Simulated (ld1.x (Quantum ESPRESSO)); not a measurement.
**An RRKJ potential for Li, from input to tests**

Do these settings give a usable potential? It is generated, then checked for transferability, scattering, ghosts and hardness.

Program: ld1.x (Quantum ESPRESSO) 7.5. Reference atom: LDA (PW92), scalar-relativistic, spherical and spin-unpolarised. All values are calculated.

## Step 1: Starting point

Typed settings, in words:

```json
{
  "element": "lithium (Li, Z = 3)",
  "type": "norm-conserving RRKJ (Kleinman–Bylander form)",
  "frozen core": "none",
  "valence charge": "3",
  "reference configuration": "1s2 2s0 2p0 (charge +1)",
  "partial waves": "1s (bound): rc 0.55 bohr; 3d channel at 0.35 Ry: rc 4.25 bohr; 2p (bound, empty): rc 4.20 bohr",
  "local potential": "the p channel",
  "core correction": "not asked for"
}
```

The outer shells as boxes (Hund's rule for the drawing; the calculation is spin-unpolarised):

```
1s [↑↓]
2s [  ]
2p [  ][  ][  ]
```

## Step 2: Generating the potential

Input file Li.in:

```
 &input
   title='Li', zed=3., rel=1, dft='PW', iswitch=3,
   config='[He] 2s0 2p0 3d-2',
   nld=3, rlderiv=4.60, eminld=-6.0, emaxld=5.0, deld=0.02
 /
 &inputp
   pseudotype=2, tm=.false., rho0=0.02, lloc=1,
   nlcc=.false.,
   file_pseudopw='Li.UPF', file_wfcaegen='ae.wfc', file_wfcncgen='nc.wfc', file_beta='beta', file_chi='chi'
 /
3
1S  1  0   2.00   0.00  0.55  0.55  0.0
3D  3  2  -2.00   0.35  4.25  4.25  0.0
2P  2  1   0.00   0.00  4.20  4.20  0.0
 &test
   configts(1)='1s2 2s0 2p0'
 /
```

Command:

```
$ ld1.x < Li.in > Li.out
```

Output in Li.out (without the banner and most projector matrices):

```text
     Program LD1 v.7.5
     --------------------------- All-electron run ----------------------------

     Li
     scalar relativistic calculation

     atomic number is  3.00
     dft =PW   lsd =0 sic =0 latt =0  beta=0.20 tr2=1.0E-14
     Exchange-correlation= PW
                           (   1   4   0   0   0   0   0)
     mesh =1017 r(mesh) =  99.62247 a.u. xmin = -7.00 dx = 0.01250
     1 Ry =  13.60569312 eV, c = 137.03599908

     n l     nl                  e(Ry)          e(Ha)          e(eV)
     1 0     1S 1( 2.00)        -4.3803        -2.1901       -59.5964
     2 0     2S 1( 0.00)        -0.4799        -0.2399        -6.5290
     2 1     2P 1( 0.00)        -0.3358        -0.1679        -4.5693

     final scf error:  3.0E-15 reached in  12 iterations

     Etot =     -14.285865 Ry,      -7.142933 Ha,    -194.369102 eV

     Ekin =      14.116957 Ry,       7.058478 Ha,     192.070982 eV
     Encl =     -31.830809 Ry,     -15.915405 Ha,    -433.080221 eV
     Eh   =       6.488157 Ry,       3.244079 Ha,      88.275879 eV
     Exc  =      -3.060171 Ry,      -1.530085 Ha,     -41.635742 eV

     normalization and overlap integrals

     s(1S/1S) =  1.000000  <r> =   0.5847  <r2> =    0.4682  r(max) =   0.3638
     s(2S/2S) =  1.000000  <r> =   3.2822  <r2> =   12.8493  r(max) =   2.6219
     s(2P/2P) =  1.000000  <r> =   3.5540  <r2> =   15.7300  r(max) =   2.6219

     ------------------------ End of All-electron run ------------------------

     --------------------- Generating NC pseudopotential ---------------------

      Generating local pot.: lloc=1, matching radius rcloc =   4.2000

      Wfc   1S  rcut= 0.550  Estimated cut-off energy=      152.86 Ry
      Using 4 Bessel functions for this wfc, rho(0) = 0.020
      This function has    0 nodes for 0 < r <    0.550

      Wfc   3D  rcut= 4.269  Estimated cut-off energy=       12.95 Ry
      This function has    0 nodes for 0 < r <    4.269

     ------------------- End of pseudopotential generation -------------------

     [... the all-electron block is printed once more ...]


     Computing logarithmic derivative in   4.57294
     Computing logarithmic derivative in   4.57294
     Computing the partial wave expansion
     R is outside the sphere for l=    0 j= 0.00
       no projector for channel:   1
     R is outside the sphere for l=    2 j= 0.00

     ---------------------- Testing the pseudopotential ----------------------

     Li
     scalar relativistic calculation

     atomic number is  3.00   valence charge is  3.00
     dft =PW   lsd =0 sic =0 latt =0  beta=0.20 tr2=1.0E-14
     mesh =1017 r(mesh) =  99.62247 xmin = -7.00 dx = 0.01250

     n l     nl             e AE (Ry)        e PS (Ry)    De AE-PS (Ry)
     1 0     1S   1( 2.00)       -4.38025       -4.38025        0.00000
     2 0     2S   1( 0.00)       -0.47987       -0.51251        0.03264  !
     2 1     2P   1( 0.00)       -0.33584       -0.33584        0.00000

     eps = 7.0E-17  iter =  1

     Etot =     -14.285865 Ry,      -7.142933 Ha,    -194.369102 eV
     Etotps =   -14.124714 Ry,      -7.062357 Ha,    -192.176525 eV

     Ekin =      17.829100 Ry,       8.914550 Ha,     242.577260 eV
     Encl =     -13.209406 Ry,      -6.604703 Ha,    -179.723123 eV
     Ehrt =       6.307179 Ry,       3.153589 Ha,      85.813541 eV
     Ecxc =      -2.999707 Ry,      -1.499853 Ha,     -40.813086 eV
     Epseu=     -22.051880 Ry,     -11.025940 Ha,    -300.031118 eV

     ---------------------- End of pseudopotential test ----------------------
```

Run time: 0.56 s. Hardware: 1 thread, shared host. This counts the later configuration tests of the new file too.

All-electron and pseudo partial waves u(r) = r·R(r), from the program's wave files:

| r (bohr) | 2p AE | 2p PS | 1s AE | 1s PS |
| --- | --- | --- | --- | --- |
| 0.213 | 0.0299 | 0.0125 | 1.0476 | 0.9896 |
| 0.425 | 0.0920 | 0.0485 | 1.1606 | 1.2066 |
| 0.638 | 0.1646 | 0.1044 | 0.9930 | 0.9930 |
| 0.850 | 0.2364 | 0.1739 | 0.7715 | 0.7715 |
| 1.062 | 0.3023 | 0.2499 | 0.5701 | 0.5701 |
| 1.275 | 0.3595 | 0.3254 | 0.4080 | 0.4080 |
| 1.488 | 0.4068 | 0.3930 | 0.2860 | 0.2860 |
| 1.700 | 0.4438 | 0.4479 | 0.1979 | 0.1979 |
| 1.912 | 0.4714 | 0.4878 | 0.1354 | 0.1354 |
| 2.125 | 0.4905 | 0.5127 | 0.0917 | 0.0917 |
| 2.338 | 0.5020 | 0.5244 | 0.0617 | 0.0617 |
| 2.550 | 0.5069 | 0.5257 | 0.0414 | 0.0414 |
| 2.762 | 0.5064 | 0.5199 | 0.0277 | 0.0277 |
| 2.975 | 0.5013 | 0.5094 | 0.0184 | 0.0184 |
| 3.188 | 0.4924 | 0.4964 | 0.0122 | 0.0122 |
| 3.400 | 0.4805 | 0.4820 | 0.0081 | 0.0081 |
| 3.613 | 0.4661 | 0.4665 | 0.0053 | 0.0053 |
| 3.825 | 0.4500 | 0.4500 | 0.0035 | 0.0035 |
| 4.038 | 0.4324 | 0.4324 | 0.0023 | 0.0023 |
| 4.250 | 0.4139 | 0.4139 | 0.0015 | 0.0015 |
| 4.462 | 0.3948 | 0.3948 | 0.0010 | 0.0010 |
| 4.675 | 0.3753 | 0.3753 | 0.0007 | 0.0007 |
| 4.888 | 0.3557 | 0.3557 | 0.0004 | 0.0004 |
| 5.100 | 0.3362 | 0.3362 | 0.0003 | 0.0003 |
| 5.313 | 0.3170 | 0.3170 | 0.0002 | 0.0002 |
| 5.525 | 0.2982 | 0.2982 | 0.0001 | 0.0001 |

## Step 3: Configuration tests

Input file Li.test.in:

```
 &input
   title='Li', zed=3., rel=1, dft='PW', iswitch=2,
   config='[He] 2s0 2p0 3d-2'
 /
 &test
   file_pseudo='Li.UPF', nconf=7,
   configts(1)='1s2 2s0 2p0',
   configts(2)='1s2 2s1 2p0',
   configts(3)='1s2 2s0.5 2p0',
   configts(4)='1s2 2s0 2p1',
   configts(5)='1s1 2s1 2p0',
   configts(6)='1s2 2s1 2p0', lsdts(6)=1,
   configts(7)='1s2 2s0.5 2p0', lsdts(7)=1
 /
```

Command:

```
$ ld1.x < Li.test.in > Li.test.out
```

Li.test.out, the pseudopotential blocks, each with the warnings that came before it:

```text
     Warning: n=1, l=0 expected 0 nodes, found 1
     ---------------------- Testing the pseudopotential ----------------------

     Li
     scalar relativistic calculation

     atomic number is  3.00   valence charge is  3.00
     dft =PW   lsd =0 sic =0 latt =0  beta=0.20 tr2=1.0E-14
     mesh =1017 r(mesh) =  99.62247 xmin = -7.00 dx = 0.01250

     n l     nl             e AE (Ry)        e PS (Ry)    De AE-PS (Ry)
     1 0     1S   1( 2.00)       -4.38025       -4.38025       -0.00000
     2 0     2S   1( 0.00)       -0.47987       -0.51251        0.03264  !
     2 1     2P   1( 0.00)       -0.33584       -0.33584        0.00000

     eps = 5.7E-16  iter = 10

     Etot =     -14.285865 Ry,      -7.142933 Ha,    -194.369102 eV
     Etotps =   -14.124714 Ry,      -7.062357 Ha,    -192.176525 eV

     Ekin =      17.829100 Ry,       8.914550 Ha,     242.577261 eV
     Encl =     -13.209406 Ry,      -6.604703 Ha,    -179.723123 eV
     Ehrt =       6.307179 Ry,       3.153589 Ha,      85.813541 eV
     Ecxc =      -2.999707 Ry,      -1.499853 Ha,     -40.813086 eV
     Epseu=     -22.051880 Ry,     -11.025940 Ha,    -300.031119 eV

     ---------------------- End of pseudopotential test ----------------------

     ---------------------- Testing the pseudopotential ----------------------

     Li
     [...]
     n l     nl             e AE (Ry)        e PS (Ry)    De AE-PS (Ry)
     1 0     1S   1( 2.00)       -3.75674       -3.72303       -0.03371  !
     2 0     2S   1( 1.00)       -0.21122       -0.21990        0.00869  !
     2 1     2P   1( 0.00)       -0.08279       -0.07426       -0.00853  !

     eps = 4.1E-16  iter = 14

     Etot =     -14.670761 Ry,      -7.335380 Ha,    -199.605871 eV
     Etotps =   -14.529535 Ry,      -7.264768 Ha,    -197.684400 eV
     dEtot_ae =      -0.384895 Ry
     dEtot_ps =      -0.404821 Ry,   Delta E=       0.019926 Ry

     [...]
     ---------------------- End of pseudopotential test ----------------------

     ---------------------- Testing the pseudopotential ----------------------

     Li
     [...]
     n l     nl             e AE (Ry)        e PS (Ry)    De AE-PS (Ry)
     1 0     1S   1( 2.00)       -4.04200       -4.02514       -0.01686  !
     2 0     2S   1( 0.50)       -0.39090       -0.41094        0.02003  !
     2 1     2P   1( 0.00)       -0.24708       -0.24352       -0.00356

     eps = 2.4E-16  iter = 12

     Etot =     -14.520610 Ry,      -7.260305 Ha,    -197.562960 eV
     Etotps =   -14.372278 Ry,      -7.186139 Ha,    -195.544800 eV
     dEtot_ae =      -0.234744 Ry
     dEtot_ps =      -0.247564 Ry,   Delta E=       0.012819 Ry

     [...]
     ---------------------- End of pseudopotential test ----------------------

     ---------------------- Testing the pseudopotential ----------------------

     Li
     [...]
     n l     nl             e AE (Ry)        e PS (Ry)    De AE-PS (Ry)
     1 0     1S   1( 2.00)       -3.86284       -3.86058       -0.00226
     2 0     2S   1( 0.00)       -0.24563       -0.26532        0.01969  !
     2 1     2P   1( 1.00)       -0.11624       -0.11602       -0.00023

     eps = 1.1E-16  iter = 14

     Etot =     -14.541936 Ry,      -7.270968 Ha,    -197.853116 eV
     Etotps =   -14.382168 Ry,      -7.191084 Ha,    -195.679359 eV
     dEtot_ae =      -0.256070 Ry
     dEtot_ps =      -0.257454 Ry,   Delta E=       0.001383 Ry

     [...]
     ---------------------- End of pseudopotential test ----------------------

     ---------------------- Testing the pseudopotential ----------------------

     Li
     [...]
     n l     nl             e AE (Ry)        e PS (Ry)    De AE-PS (Ry)
     1 0     1S   1( 1.00)       -6.22221       -6.18039       -0.04182  !
     2 0     2S   1( 1.00)       -0.90387       -0.93612        0.03225  !
     2 1     2P   1( 0.00)       -0.74610       -0.71003       -0.03607  !

     eps = 3.6E-15  iter = 10

     Etot =      -9.717759 Ry,      -4.858880 Ha,    -132.216848 eV
     Etotps =    -9.610999 Ry,      -4.805499 Ha,    -130.764300 eV
     dEtot_ae =       4.568106 Ry
     dEtot_ps =       4.513715 Ry,   Delta E=       0.054391 Ry

     [...]
     ---------------------- End of pseudopotential test ----------------------

     ---------------------- Testing the pseudopotential ----------------------

     Li
     [...]
     n l     nl             e AE (Ry)        e PS (Ry)    De AE-PS (Ry)
     1 0     1S   1( 1.00)       -3.74950       -3.71452       -0.03498  !
     2 0     2S   1( 1.00)       -0.23261       -0.24301        0.01040  !
     2 1     2P   1( 0.00)       -0.09837       -0.09001       -0.00836  !
     1 0     1S   2( 1.00)       -3.73404       -3.69854       -0.03550  !
     2 0     2S   2( 0.00)       -0.14794       -0.15242        0.00448
     2 1     2P   2( 0.00)       -0.03623       -0.02816       -0.00806  !

     eps = 9.1E-15  iter = 13

     Etot =     -14.688111 Ry,      -7.344056 Ha,    -199.841933 eV
     Etotps =   -14.548419 Ry,      -7.274209 Ha,    -197.941324 eV
     dEtot_ae =      -0.402246 Ry
     dEtot_ps =      -0.423705 Ry,   Delta E=       0.021459 Ry

     [...]
     ---------------------- End of pseudopotential test ----------------------

     ---------------------- Testing the pseudopotential ----------------------

     Li
     [...]
     n l     nl             e AE (Ry)        e PS (Ry)    De AE-PS (Ry)
     1 0     1S   1( 1.00)       -4.04182       -4.02461       -0.01721  !
     2 0     2S   1( 0.50)       -0.41045       -0.43226        0.02181  !
     2 1     2P   1( 0.00)       -0.26344       -0.26085       -0.00260
     1 0     1S   2( 1.00)       -4.03206       -4.01475       -0.01731  !
     2 0     2S   2( 0.00)       -0.34553       -0.36266        0.01713  !
     2 1     2P   2( 0.00)       -0.20800       -0.20293       -0.00506  !

     eps = 2.3E-15  iter = 12

     Etot =     -14.527409 Ry,      -7.263704 Ha,    -197.655468 eV
     Etotps =   -14.379699 Ry,      -7.189849 Ha,    -195.645766 eV
     dEtot_ae =      -0.241543 Ry
     dEtot_ps =      -0.254984 Ry,   Delta E=       0.013441 Ry

     [...]
     ---------------------- End of pseudopotential test ----------------------
```

Excitation and ionisation energies from 1s2 2s0 2p0, with the error of the potential. Spin-polarised rows fill open shells by Hund's rule and count from the unpolarised reference.

| valence configuration | charge | ΔE all-electron (eV) | error AE − PS (meV) |
| --- | --- | --- | --- |
| 1s2 2s1 2p0 | 0 | -5.237 | +271 |
| 1s2 2s0.5 2p0 | +0.5 | -3.194 | +174 |
| 1s2 2s0 2p1 | 0 | -3.484 | +19 |
| 1s1 2s1 2p0 | +1 | 62.152 | +740 |
| 1s2 2s1 2p0 (spin-polarised) | 0 | -5.473 | +292 |
| 1s2 2s0.5 2p0 (spin-polarised) | +0.5 | -3.286 | +183 |

## Step 4: Scattering by logarithmic derivatives

Taken from the files of the generation run. The phase is arctan(r·u′/u) with u = r·R, unwrapped, with energies in Ry. A pole is an energy at which the radial function vanishes at the test radius. The pseudo phase is shifted by a multiple of π to meet the all-electron one at the reference energy. Levels narrower than the energy grid can be missing from the poles. The last column is the largest difference on the grid between −1 and +1 Ry.

| channel | radius (bohr) | reference (Ry) | poles AE | poles PS | window around the reference with phases within 0.05 rad (Ry) | largest difference near zero (rad) |
| --- | --- | --- | --- | --- | --- | --- |
| s | 4.57 | -4.38 | -4.39, -0.29, 1.59, 4.59 | -4.39, -0.35, 1.67, 4.86 | below -0.7 | 0.464 |
| p | 4.57 | -0.34 | -0.15, 1.41, 4.01 | -0.14, 1.66, 4.48 | below 0.2 | 0.546 |
| d | 4.57 | 0.35 | 0.76, 2.86 | 0.78, 4.44 | below 1.2 | 0.016 |

Phases (rad) along the scan:

```csv
E (Ry),p AE,p PS,s AE,s PS
-6.00,1.479,1.479,1.478,1.478
-5.48,1.474,1.474,1.473,1.473
-4.96,1.469,1.469,1.468,1.468
-4.44,1.463,1.463,1.461,1.461
-3.92,1.455,1.455,-1.688,-1.688
-3.40,1.446,1.446,-1.698,-1.698
-2.88,1.433,1.434,-1.711,-1.711
-2.36,1.417,1.417,-1.730,-1.729
-1.84,1.392,1.392,-1.758,-1.758
-1.32,1.347,1.348,-1.813,-1.812
-0.80,1.229,1.232,-2.018,-2.028
-0.28,-1.232,-1.230,-4.724,-4.788
0.24,-1.978,-1.913,-5.155,-5.226
0.76,-4.335,-4.066,-7.398,-7.398
1.28,-4.677,-4.616,-7.781,-7.768
1.80,-4.805,-4.741,-7.893,-7.876
2.32,-5.087,-4.859,-8.010,-7.971
2.84,-7.480,-5.481,-8.607,-8.233
3.36,-7.762,-7.622,-10.742,-10.537
3.88,-7.840,-7.784,-10.915,-10.875
4.40,-7.895,-7.847,-10.978,-10.955
4.92,-7.970,-7.896,-11.024,-11.001
```

## Step 5: Cutoff and ghost test in a Bessel basis

This step uses the generator's waves and projectors in a separate script. Basis: spherical Bessel functions vanishing at 20 bohr, q² up to the cutoff; potential fixed at the reference.

Even at 400 Ry an occupied level stays 228 mRy from its reference, so no cutoffs are read. The ghost test is not conclusive.

## Step 6: Summary of results

```
                                                quantity                      value
                                                 cutoffs             not determined
                                            bound ghosts             not determined
         largest test error (AE − PS), unpolarised tests  +740 meV, for 1s1 2s1 2p0
largest phase difference near zero energy, channels read                  0.546 rad
```

What this shows: By total energies transferability is poor: the largest error is 740 meV on 62.2 eV, for 1s1 2s1 2p0. Even at 400 Ry an occupied level stays 228 mRy from its reference, so no cutoffs are read. Ghosts could not be judged. Near zero energy the largest phase difference among the channels read is 0.55 rad, in the p channel. These are tests on the free atom; a crystal test is still owed.
